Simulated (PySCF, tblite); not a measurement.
# C3H4FGaO: geometry, infrared bands, NMR shifts and spin-spin couplings

Wanted: the infrared bands, NMR shifts and spin-spin couplings of C3H4FGaO (`[F][Ga]1[CH]=CC[O]1`), by calculation.

The runs use tblite 0.8.0 and PySCF 2.14.0, with density-fitted response routines of our own; the level of theory stands in each step. All values are computed, except where a source is named. Atoms are numbered from 0 throughout.

## 1. Starting geometry

10 atoms, charge 0, multiplicity 1; geometry from: force field or distance geometry start.

Bonds of the start (Å): F0–Ga1 1.95, Ga1–C2 2.13, C2–C3 1.30, C3–C4 1.47, C4–O5 1.36, O5–Ga1 1.85, C2–H6 1.08, C3–H7 1.12, C4–H8 1.14, C4–H9 1.13.

## 2. Geometry optimisation with GFN2-xTB

What the job is given:

```
{"job": {"kind": "relax", "xc": "GFN2-xTB", "basis": "xTB"}, "charge": 0, "multiplicity": 1}
F      3.139000     0.314700     0.275300
Ga     1.500300     0.231300    -0.775300
C     -0.296600     1.307900    -0.371300
C     -1.011900     0.328600     0.099900
C     -0.366200    -0.985600     0.201100
O      0.466400    -1.303900    -0.831900
H     -0.498100     2.355400    -0.551300
H     -2.065300     0.481900     0.438900
H      0.305800    -0.960400     1.123200
H     -1.164400    -1.765200     0.368900
```

Launch:

```sh
$ OMP_NUM_THREADS=1 python probes_run.py task.json out
```

One launch serves the whole session: the jobs run in the order shown.

Standard output:

```text
step      E/eV     max force
  0    -502.38978    2.598
  1    -502.55257    1.148
  2    -502.60485    0.952
  3    -502.67282    0.984
  4    -502.72524    0.815
  5    -502.75782    0.806
  6    -502.80313    0.823
  7    -502.83148    0.804
  8    -502.85776    0.544
  9    -502.87986    0.638
 10    -502.91384    0.782
 11    -502.95434    0.971
 12    -502.98534    0.724
 13    -503.01597    0.477
 14    -503.04839    0.597
 15    -503.09123    1.005
 16    -503.13868    1.317
 17    -503.17691    0.749
 18    -503.19364    0.853
 19    -503.23361    0.455
 20    -503.25759    0.428
 21    -503.30740    0.486
 22    -503.32223    0.298
 23    -503.33640    0.301
 24    -503.34684    0.292
 25    -503.35650    0.242
 26    -503.36451    0.205
 27    -503.36980    0.202
 28    -503.37427    0.181
 29    -503.37882    0.189
 30    -503.38406    0.163
 31    -503.38886    0.173
 32    -503.39226    0.172
 33    -503.39464    0.163
 34    -503.39679    0.133
 35    -503.39951    0.131
 36    -503.40166    0.173
 37    -503.40347    0.171
 38    -503.40517    0.134
 39    -503.40666    0.093
 40    -503.40757    0.074
 41    -503.40798    0.059
 42    -503.40824    0.046
 43    -503.40846    0.030
 44    -503.40862    0.038
 45    -503.40872    0.031
 46    -503.40878    0.018
 47    -503.40883    0.014
 48    -503.40886    0.016
 49    -503.40889    0.016
 50    -503.40892    0.015
 51    -503.40896    0.014
 52    -503.40898    0.013
 53    -503.40900    0.012
 54    -503.40902    0.015
 55    -503.40905    0.015
 56    -503.40909    0.014
 57    -503.40911    0.009
```

The steps of the relaxation: (not every step is listed)

| step | energy from step 0 (eV) | largest force (eV/Å) |
| --- | --- | --- |
| 0 | 0.0000 | 2.5979 |
| 1 | -0.1628 | 1.1476 |
| 2 | -0.2151 | 0.9516 |
| 3 | -0.2830 | 0.9844 |
| 4 | -0.3355 | 0.8146 |
| 5 | -0.3680 | 0.8055 |
| 6 | -0.4134 | 0.8226 |
| 7 | -0.4417 | 0.8044 |
| 8 | -0.4680 | 0.5444 |
| 12 | -0.5956 | 0.7237 |
| 16 | -0.7489 | 1.3174 |
| 20 | -0.8678 | 0.4283 |
| 24 | -0.9571 | 0.2920 |
| 28 | -0.9845 | 0.1815 |
| 32 | -1.0025 | 0.1721 |
| 36 | -1.0119 | 0.1728 |
| 40 | -1.0178 | 0.0742 |
| 44 | -1.0188 | 0.0375 |
| 48 | -1.0191 | 0.0163 |
| 52 | -1.0192 | 0.0130 |
| 53 | -1.0192 | 0.0124 |
| 54 | -1.0192 | 0.0145 |
| 55 | -1.0193 | 0.0146 |
| 56 | -1.0193 | 0.0145 |
| 57 | -1.0193 | 0.0092 |

Distances of close pairs at the start and the end, largest changes first:

| bond | before (Å) | after (Å) | change (Å) |
| --- | --- | --- | --- |
| F0–Ga1 | 1.948 | 1.753 | -0.195 |
| Ga1–C2 | 2.133 | 2.030 | -0.104 |
| C3–C4 | 1.468 | 1.522 | +0.054 |
| C4–H8 | 1.141 | 1.099 | -0.042 |
| C3–H7 | 1.117 | 1.080 | -0.037 |
| Ga1–O5 | 1.852 | 1.821 | -0.031 |
| C4–H9 | 1.128 | 1.099 | -0.030 |
| C4–O5 | 1.364 | 1.389 | +0.025 |

The final coordinates are the input of the step that follows.

## 3. Vibrational analysis with GFN2-xTB

What the job is given:

```
{"job": {"kind": "ir", "xc": "GFN2-xTB", "basis": "xTB"}, "charge": 0, "multiplicity": 1}
F      3.288522     0.508976    -0.919614
Ga     1.599420     0.356793    -0.476538
C     -0.182339     1.308645    -0.278723
C     -0.981746     0.352586     0.148036
C     -0.457359    -1.058684     0.368957
O      0.891532    -1.225358     0.080829
H     -0.422861     2.337411    -0.474998
H     -2.031134     0.481066     0.368418
H     -0.642158    -1.321058     1.419907
H     -1.052993    -1.735722    -0.258802
```

Standard output:

```text
mode    cm-1     km/mol
  1      88.7      3.75
  2     101.3     13.53
  3     201.2     34.30
  4     279.8      3.07
  5     312.8      3.90
  6     427.9     47.02
  7     463.9    104.75
  8     553.1     13.54
  9     676.0     45.08
 10     709.0     31.68
 11     851.8      1.01
 12     877.3      5.09
 13     959.0      1.74
 14     972.1      1.74
 15    1110.6     54.94
 16    1197.8      0.77
 17    1198.7     11.07
 18    1279.9      0.19
 19    1444.3      5.35
 20    1628.1     21.24
 21    2857.9     29.41
 22    2883.4     31.10
 23    3063.3     14.70
 24    3098.5      6.60
```

The strongest bands and the atoms that carry them (share of the mass-weighted mode):

| cm⁻¹ | km/mol | atoms |
| --- | --- | --- |
| 201 | 34.3 | O5 44 %, C4 11 %, H8 10 %, H9 10 % |
| 428 | 47.0 | O5 31 %, Ga1 20 %, C2 19 % |
| 464 | 104.8 | F0 55 %, Ga1 25 %, O5 14 % |
| 676 | 45.1 | H6 59 %, H7 17 % |
| 709 | 31.7 | C3 32 %, C2 23 %, H6 14 %, O5 13 % |
| 1111 | 54.9 | C4 39 %, O5 22 %, H6 17 %, C3 10 % |
| 2858 | 29.4 | H8 47 %, H9 44 % |
| 2883 | 31.1 | H9 50 %, H8 46 % |

## 4. Nuclear shieldings: PBE0/pcSseg-1

Settings changed since step 3:

```diff
@@ -1,2 +1,2 @@
-{"job": {"kind": "ir", "xc": "GFN2-xTB", "basis": "xTB"}, "charge": 0, "multiplicity": 1}
+{"job": {"kind": "nmr", "xc": "PBE0", "basis": "pcSseg-1"}, "charge": 0, "multiplicity": 1}
 F      3.288522     0.508976    -0.919614
```

With the program's defaults for keys left out, this is: GIAO PBE0/pcSseg-1 NMR shielding, non-relativistic, gas phase.

Standard output:

```text
coarse grid: 43328 points
cycle   1  E = -2215.6570126781  dE =  2.030e-01  |g| = 1.340e+00  |ddm| = 3.192e+00
cycle   2  E = -2215.0744209311  dE =  5.826e-01  |g| = 2.265e+00  |ddm| = 2.230e+00
cycle   3  E = -2215.8607052360  dE = -7.863e-01  |g| = 3.435e-01  |ddm| = 1.711e+00
cycle   4  E = -2215.8815079584  dE = -2.080e-02  |g| = 1.220e-01  |ddm| = 3.417e-01
cycle   5  E = -2215.8840039233  dE = -2.496e-03  |g| = 3.314e-02  |ddm| = 1.025e-01
cycle   6  E = -2215.8841905751  dE = -1.867e-04  |g| = 1.005e-02  |ddm| = 2.450e-02
cycle   7  E = -2215.8842098175  dE = -1.924e-05  |g| = 1.733e-03  |ddm| = 9.487e-03
cycle   8  E = -2215.8842105749  dE = -7.574e-07  |g| = 5.128e-04  |ddm| = 2.022e-03
final grid: 91216 points
cycle   9  E = -2215.8841799297  dE = -5.918e-09  |g| = 5.879e-04  |ddm| = 1.173e-03
cycle  10  E = -2215.8841798764  dE =  5.333e-08  |g| = 7.547e-04  |ddm| = 9.831e-04
cycle  11  E = -2215.8841800088  dE = -1.325e-07  |g| = 1.019e-04  |ddm| = 5.887e-04
cycle  12  E = -2215.8841800111  dE = -2.306e-09  |g| = 8.255e-06  |ddm| = 7.301e-05
cycle  13  E = -2215.8841800111  dE = -4.547e-12  |g| = 5.979e-06  |ddm| = 9.962e-06
converged SCF energy = -2215.8841800111

GIAO shielding tensors (ppm)
atom      isotropic    diamagn.    paramagn.     s11        s22        s33       span
  0 F      339.705     475.846    -136.141    224.650    366.759    427.705    203.055
  1 Ga    1503.210    2640.313   -1137.103   1257.303   1590.188   1662.138    404.835
  2 C       65.403     257.395    -191.992    -33.982     45.063    185.127    219.109
  3 C       20.044     257.694    -237.649   -112.471     19.557    153.047    265.518
  4 C      115.435     242.166    -126.730     93.143    111.661    141.503     48.360
  5 O      235.896     399.891    -163.995      8.345    302.271    397.070    388.725
  6 H       25.099      30.834      -5.735     24.121     24.623     26.554      2.433
  7 H       23.650      30.841      -7.191     21.844     23.515     25.591      3.747
  8 H       26.947      28.107      -1.159     21.789     25.358     33.695     11.906
  9 H       26.948      28.106      -1.159     21.786     25.371     33.686     11.900
```

It took 18 s on 1 thread of Arm Neoverse V2, shared host; peak memory 0.78 GiB.

The references, computed at this level on geometries of the same kind, shield at (ppm): ¹H TMS 31.72, ¹³C TMS 186.9, ¹⁹F CFCl3 170.9, ¹⁷O H2O 336.1. Their shielding less the atom's gives the shift. The references are single molecules in the gas phase, so shifts against H2O, NH3, PH3, H3PO4 or CFCl3 are not on the usual liquid scales and can be off by tens of ppm. Atoms listed in one row are averaged.

| atoms | environment | σ (ppm) | δ (ppm) |
| --- | --- | --- | --- |
| C3 | alkene CH | 20.0 | 166.9 |
| C2 | alkene CH | 65.4 | 121.5 |
| C4 | allylic sp3 CH2 bonded to O | 115.4 | 71.5 |
| H7 | hydrogen on an alkene CH | 23.65 | 8.07 |
| H6 | hydrogen on an alkene CH | 25.10 | 6.62 |
| H8, H9 | hydrogen on an allylic sp3 CH2 bonded to O | 26.95 | 4.77 |
| F0 | fluorine bonded to Ga | 339.7 | -168.8 |
| Ga1 | Ga bonded to C, F, O, in a 5-membered ring | 1503 | – |
| O5 | oxygen bonded to C, Ga, in a 5-membered ring | 235.9 | 100.2 |

Charges from the same density, by scheme (e):

| atoms | Mulliken | IAO | Hirshfeld | ESP fit |
| --- | --- | --- | --- | --- |
| F0 | -0.49 | -0.51 | -0.30 | -0.43 |
| Ga1 | 1.15 | 1.09 | 0.61 | 1.08 |
| C2 | -0.43 | -0.43 | -0.17 | -0.77 |
| C3 | -0.18 | -0.13 | -0.04 | 0.15 |
| C4 | 0.16 | -0.05 | -0.01 | -0.01 |
| O5 | -0.69 | -0.60 | -0.29 | -0.53 |

Mayer bond orders: F0–Ga1 0.85, Ga1–C2 0.89, C2–C3 1.82, C3–C4 1.02, C4–O5 0.97, O5–Ga1 0.84.

Ring of atoms Ga1, C2, C3, C4, O5: NICS(0) -6.7, NICS(1) -4.8, NICS(1)zz -8.8 ppm (means of both faces).

The fields below are evaluated on a grid from the run's orbitals.

Frontier orbitals at PBE0/pcSseg-1, with the share of their density that lies nearest to each atom:

| orbital | energy (eV) | lies on |
| --- | --- | --- |
| HOMO | -7.96 | O5 42 %; C2 15 %; H8, H9 about 11 % each |
| LUMO | -1.01 | Ga1 38 %; C3 19 %; C2 14 % |

ELF in a plane through or near 8 of the atoms.

Ten even steps from ' ' (0.00) to '@' (1.00):
```
                                                        
                                                        
                                                        
                      **@@@@--                          
                    --@@@@@@##                          
                    ::@@@@@@**    ..==::                
                  ..::##@@%%==..--%%@@@@::              
                ..==**##::@@%%**%%@@@@@@##              
          ::......::::##%%++**##--@@@@@@==              
        --++++--..--++..==::++--**++==::                
      ::**%%####..##++++..  ++%%##::                    
      ::**##**##::--++..++**++**..==::                  
      ..==##%%##--....**##==%%--++**--                  
        ..::--::    ..**%%%%**..::::..                  
                      ==##%%++                          
                      ..--==..                          
                                                        
                                                        
                                                        
                                                        
```
The map spans 12.0 Å across and 9.9 Å up, centred on the molecule. Atoms in the plane (x, y in Å): F0 (-3.4, -0.7), Ga1 (-1.7, -0.2), C2 (-0.3, 1.3), C3 (0.8, 0.7), C4 (0.9, -0.8), O5 (-0.4, -1.5), H6 (-0.5, 2.4), H7 (1.8, 1.2).

log10 of the density (e/Å³) in the same plane.

Values, 10 rows by 14 columns:
```
-4.0 -4.0 -4.0 -4.0 -4.0 -4.0 -4.0 -4.0 -4.0 -4.0 -4.0 -4.0 -4.0 -4.0
-4.0 -4.0 -4.0 -4.0 -4.0 -3.4 -2.7 -3.0 -3.9 -4.0 -4.0 -4.0 -4.0 -4.0
-4.0 -4.0 -4.0 -4.0 -3.2 -1.8 -0.7 -1.3 -2.4 -2.9 -3.6 -4.0 -4.0 -4.0
-4.0 -4.0 -4.0 -3.1 -2.2 -1.1  0.1 -0.3 -0.9 -1.0 -2.2 -3.7 -4.0 -4.0
-4.0 -3.7 -2.0 -1.3 -0.9 -0.3  0.0  0.3  0.4 -0.3 -1.8 -3.5 -4.0 -4.0
-4.0 -2.4 -0.5  0.8  0.0  2.5 -0.4 -0.1  0.1 -1.1 -2.5 -3.9 -4.0 -4.0
-4.0 -2.7 -0.8  0.2 -0.7 -0.6  0.7  0.3  0.1 -0.9 -2.3 -3.8 -4.0 -4.0
-4.0 -4.0 -2.7 -2.1 -2.4 -1.6 -0.4 -0.7 -1.6 -2.0 -3.0 -4.0 -4.0 -4.0
-4.0 -4.0 -4.0 -4.0 -4.0 -3.3 -2.4 -2.6 -3.2 -3.6 -4.0 -4.0 -4.0 -4.0
-4.0 -4.0 -4.0 -4.0 -4.0 -4.0 -4.0 -4.0 -4.0 -4.0 -4.0 -4.0 -4.0 -4.0
```
The map spans 12.0 Å across and 9.9 Å up, centred on the molecule. Atoms in the plane (x, y in Å): F0 (-3.4, -0.7), Ga1 (-1.7, -0.2), C2 (-0.3, 1.3), C3 (0.8, 0.7), C4 (0.9, -0.8), O5 (-0.4, -1.5), H6 (-0.5, 2.4), H7 (1.8, 1.2).

On the surface of density 0.002 e/bohr³ the electrostatic potential runs from -1.56 V near O5 to 2.63 V near Ga1.

## 5. Indirect couplings: B3LYP/pcSseg-1+pcJ-1

Settings changed since step 4:

```diff
@@ -1,2 +1,2 @@
-{"job": {"kind": "nmr", "xc": "PBE0", "basis": "pcSseg-1"}, "charge": 0, "multiplicity": 1}
+{"job": {"kind": "j", "xc": "B3LYP", "basis": "pcJ-1"}, "charge": 0, "multiplicity": 1}
 F      3.288522     0.508976    -0.919614
```

With the program's defaults for keys left out, this is: B3LYP/pcJ-1 Ga:pcSseg-1 indirect spin-spin coupling, non-relativistic, gas phase.

Standard output:

```text
coarse grid: 43328 points
cycle   1  E = -2216.2782750914  dE =  1.953e-01  |g| = 1.454e+00  |ddm| = 3.082e+00
cycle   2  E = -2215.3440764041  dE =  9.342e-01  |g| = 2.703e+00  |ddm| = 2.625e+00
cycle   3  E = -2216.4992200720  dE = -1.155e+00  |g| = 4.798e-01  |ddm| = 2.115e+00
cycle   4  E = -2216.5399828419  dE = -4.076e-02  |g| = 1.610e-01  |ddm| = 4.601e-01
cycle   5  E = -2216.5441409953  dE = -4.158e-03  |g| = 5.212e-02  |ddm| = 1.371e-01
cycle   6  E = -2216.5445876169  dE = -4.466e-04  |g| = 1.621e-02  |ddm| = 3.689e-02
cycle   7  E = -2216.5446408229  dE = -5.321e-05  |g| = 3.329e-03  |ddm| = 1.612e-02
cycle   8  E = -2216.5446436551  dE = -2.832e-06  |g| = 9.627e-04  |ddm| = 3.719e-03
final grid: 91216 points
cycle   9  E = -2216.5445902865  dE =  1.523e-07  |g| = 1.304e-03  |ddm| = 1.774e-03
cycle  10  E = -2216.5445896938  dE =  5.928e-07  |g| = 2.010e-03  |ddm| = 2.355e-03
cycle  11  E = -2216.5445906714  dE = -9.776e-07  |g| = 2.927e-04  |ddm| = 1.556e-03
cycle  12  E = -2216.5445906918  dE = -2.037e-08  |g| = 2.370e-05  |ddm| = 2.158e-04
cycle  13  E = -2216.5445906919  dE = -8.913e-11  |g| = 1.142e-05  |ddm| = 2.611e-05
converged SCF energy = -2216.5445906919

Indirect spin-spin couplings (Hz)
  i      j    bonds     total        FC       PSO       DSO        SD
  0 F    2 C    2      9.921    14.074    -7.751    -0.879     4.477
  0 F    3 C    3      6.254     5.685     0.504    -0.758     0.823
  0 F    4 C    3      1.519     4.506    -2.321    -0.742     0.076
  0 F    5 O    2     23.311     8.083    16.300     0.372    -1.444
  0 F    6 H    3      2.818     5.791    -0.818    -1.864    -0.290
  0 F    7 H    4     12.488    14.099     0.736    -2.184    -0.162
  0 F    8 H    4      0.816     2.627     0.385    -2.086    -0.111
  0 F    9 H    4      0.857     2.664     0.393    -2.089    -0.111
  2 C    3 C    1     80.056    88.724    -8.927     0.260         -
  2 C    4 C    2     -1.085    -0.712    -0.400     0.027         -
  2 C    5 O    2     -2.527    -3.096     0.555     0.013         -
  2 C    6 H    1    196.258   195.669    -0.417     1.006         -
  2 C    7 H    2      2.068     3.458    -1.006    -0.384         -
  2 C    8 H    3      4.096     4.099     0.285    -0.288         -
  2 C    9 H    3      4.109     4.113     0.287    -0.290         -
  3 C    4 C    1     37.041    38.583    -1.834     0.293         -
  3 C    5 O    2      1.806    -0.260     2.088    -0.022         -
  3 C    6 H    2      4.509     5.937    -0.994    -0.434         -
  3 C    7 H    1    166.389   165.647    -0.199     0.942         -
  3 C    8 H    2     -4.470    -4.451    -0.089     0.070         -
  3 C    9 H    2     -4.457    -4.434    -0.093     0.070         -
  4 C    5 O    1     26.261    24.885     1.555    -0.179         -
  4 C    6 H    3     10.306    10.414     0.326    -0.434         -
  4 C    7 H    2     10.198    10.350    -0.107    -0.046         -
  4 C    8 H    1    151.533   150.287     0.101     1.145         -
  4 C    9 H    1    151.580   150.334     0.101     1.145         -
  5 O    6 H    3     -3.262    -3.381    -0.197     0.317         -
  5 O    7 H    3     -0.058    -0.643     0.362     0.224         -
  5 O    8 H    2     -8.270    -7.710    -0.534    -0.026         -
  5 O    9 H    2     -8.314    -7.755    -0.533    -0.026         -
  6 H    7 H    3      9.351     9.453     0.705    -0.807         -
  6 H    8 H    4     -3.112    -3.027     1.579    -1.665         -
  6 H    9 H    4     -3.085    -3.000     1.580    -1.665         -
  7 H    8 H    3      2.872     2.689     0.381    -0.198         -
  7 H    9 H    3      2.914     2.732     0.367    -0.184         -
  8 H    9 H    2    -19.833   -20.236     2.189    -1.787         -
```

Wall time 29 s (1 thread of Arm Neoverse V2, shared host); peak memory 1 GiB.

Couplings of 1 Hz or more, nine at most for each number of bonds, with means over like pairs (isotopes 13C, 19F, 1H, 17O):

| pair | bonds | J (Hz) | Fermi contact (Hz) | dihedral (°) |
| --- | --- | --- | --- | --- |
| C2–H6 | 1 | 196.3 | 195.7 | – |
| C3–H7 | 1 | 166.4 | 165.6 | – |
| C4–H8 | 1 | 151.6 | 150.3 | – |
| C2–C3 | 1 | 80.1 | 88.7 | – |
| C3–C4 | 1 | 37.0 | 38.6 | – |
| C4–O5 | 1 | 26.3 | 24.9 | – |
| F0–O5 | 2 | 23.3 | 8.1 | – |
| H8–H9 | 2 | -19.8 | -20.2 | – |
| C4–H7 | 2 | 10.2 | 10.3 | – |
| F0–C2 | 2 | 9.9 | 14.1 | – |
| O5–H8 | 2 | -8.3 | -7.7 | – |
| C3–H6 | 2 | 4.5 | 5.9 | – |
| C3–H8 | 2 | -4.5 | -4.4 | – |
| C2–O5 | 2 | -2.5 | -3.1 | – |
| C2–H7 | 2 | 2.1 | 3.5 | – |
| C4–H6 | 3 | 10.3 | 10.4 | 180 |
| H6–H7 | 3 | 9.4 | 9.5 | 0 |
| F0–C3 | 3 | 6.3 | 5.7 | -180 |
| C2–H8 | 3 | 4.1 | 4.1 | 122 |
| O5–H6 | 3 | -3.3 | -3.4 | -180 |
| H7–H8 | 3 | 2.9 | 2.7 | -58 |
| F0–H6 | 3 | 2.8 | 5.8 | 0 |
| F0–C4 | 3 | 1.5 | 4.5 | 180 |
| F0–H7 | 4 | 12.5 | 14.1 | – |
| H6–H8 | 4 | -3.1 | -3.0 | – |

The spin-dipole term was solved for some atoms only; pairs without it lack that part.

The response was solved for the nuclei of C, F, H alone, so couplings that need other nuclei can be missing.

Quadrupole couplings from the field gradients of the same density:

| atom | isotope | eQq/h (MHz) | η |
| --- | --- | --- | --- |
| Ga1 | 69Ga | 93.0 | 0.25 |
| O5 | 17O | -9.280 | 0.38 |

Joined with the shifts from before (PBE0/pcSseg-1, unscaled), the couplings predict the line list below for 500 MHz. Couplings to quadrupolar nuclei are left out.

¹H NMR δ 8.07 (ddt, J = 12.5, 9.4, 2.9 Hz, 1H), 6.62 (dtd, J = 9.4, 3.1, 2.8 Hz, 1H), 4.77 (t, J = 3.0 Hz, 2H). The letters are first-order; like nuclei with unlike couplings give more lines.

## 6. Results

| quantity | value |
| --- | --- |
| strongest single infrared mode (GFN2-xTB) | 464 cm⁻¹, 105 km/mol |
| zero-point energy (GFN2-xTB) | 38.9 kcal/mol |
| ¹³C shifts against TMS (PBE0/pcSseg-1) | 166.9, 121.5, 71.5 ppm |
| ¹H shifts against TMS (PBE0/pcSseg-1, means over atoms taken as alike) | 8.07, 6.62, 4.77 ppm |
| ¹⁹F shifts against CFCl3 (PBE0/pcSseg-1) | -168.8 ppm |
| ¹⁷O shifts against H2O (PBE0/pcSseg-1) | 100.2 ppm |
| shieldings of Ga (PBE0/pcSseg-1) | Ga1 1503.2 ppm |
| surface potential, least and greatest | -1.56 V and 2.63 V |
| largest coupling of the table (B3LYP/pcSseg-1+pcJ-1) | ¹J(C,H) C2–H6, 196.3 Hz |

Over 57 steps the energy fell by 1.019 eV; of the close pairs, F0–Ga1 changed most, 1.948 to 1.753 Å. All 24 modes are real, so the xTB geometry is a minimum. The strongest single mode, at 464 cm⁻¹, moves mainly F0. Unscaled tight-binding wavenumbers are off by several per cent, some by more. Its intensities can rank the bands wrongly. At PBE0/pcSseg-1, counted by nearest atom on the grid, the HOMO lies on O5 42 %; C2 15 %, the LUMO on Ga1 38 %; C3 19 %. Of the pairs tabulated at B3LYP/pcSseg-1+pcJ-1, C2–H6 couples most strongly (196.3 Hz; Fermi contact 195.7 Hz). Couplings across rotatable bonds belong to this one conformer; where others are populated, the observed values are averages. Spin-orbit coupling is left out, which matters for shieldings and couplings at and beside the heavy atoms.
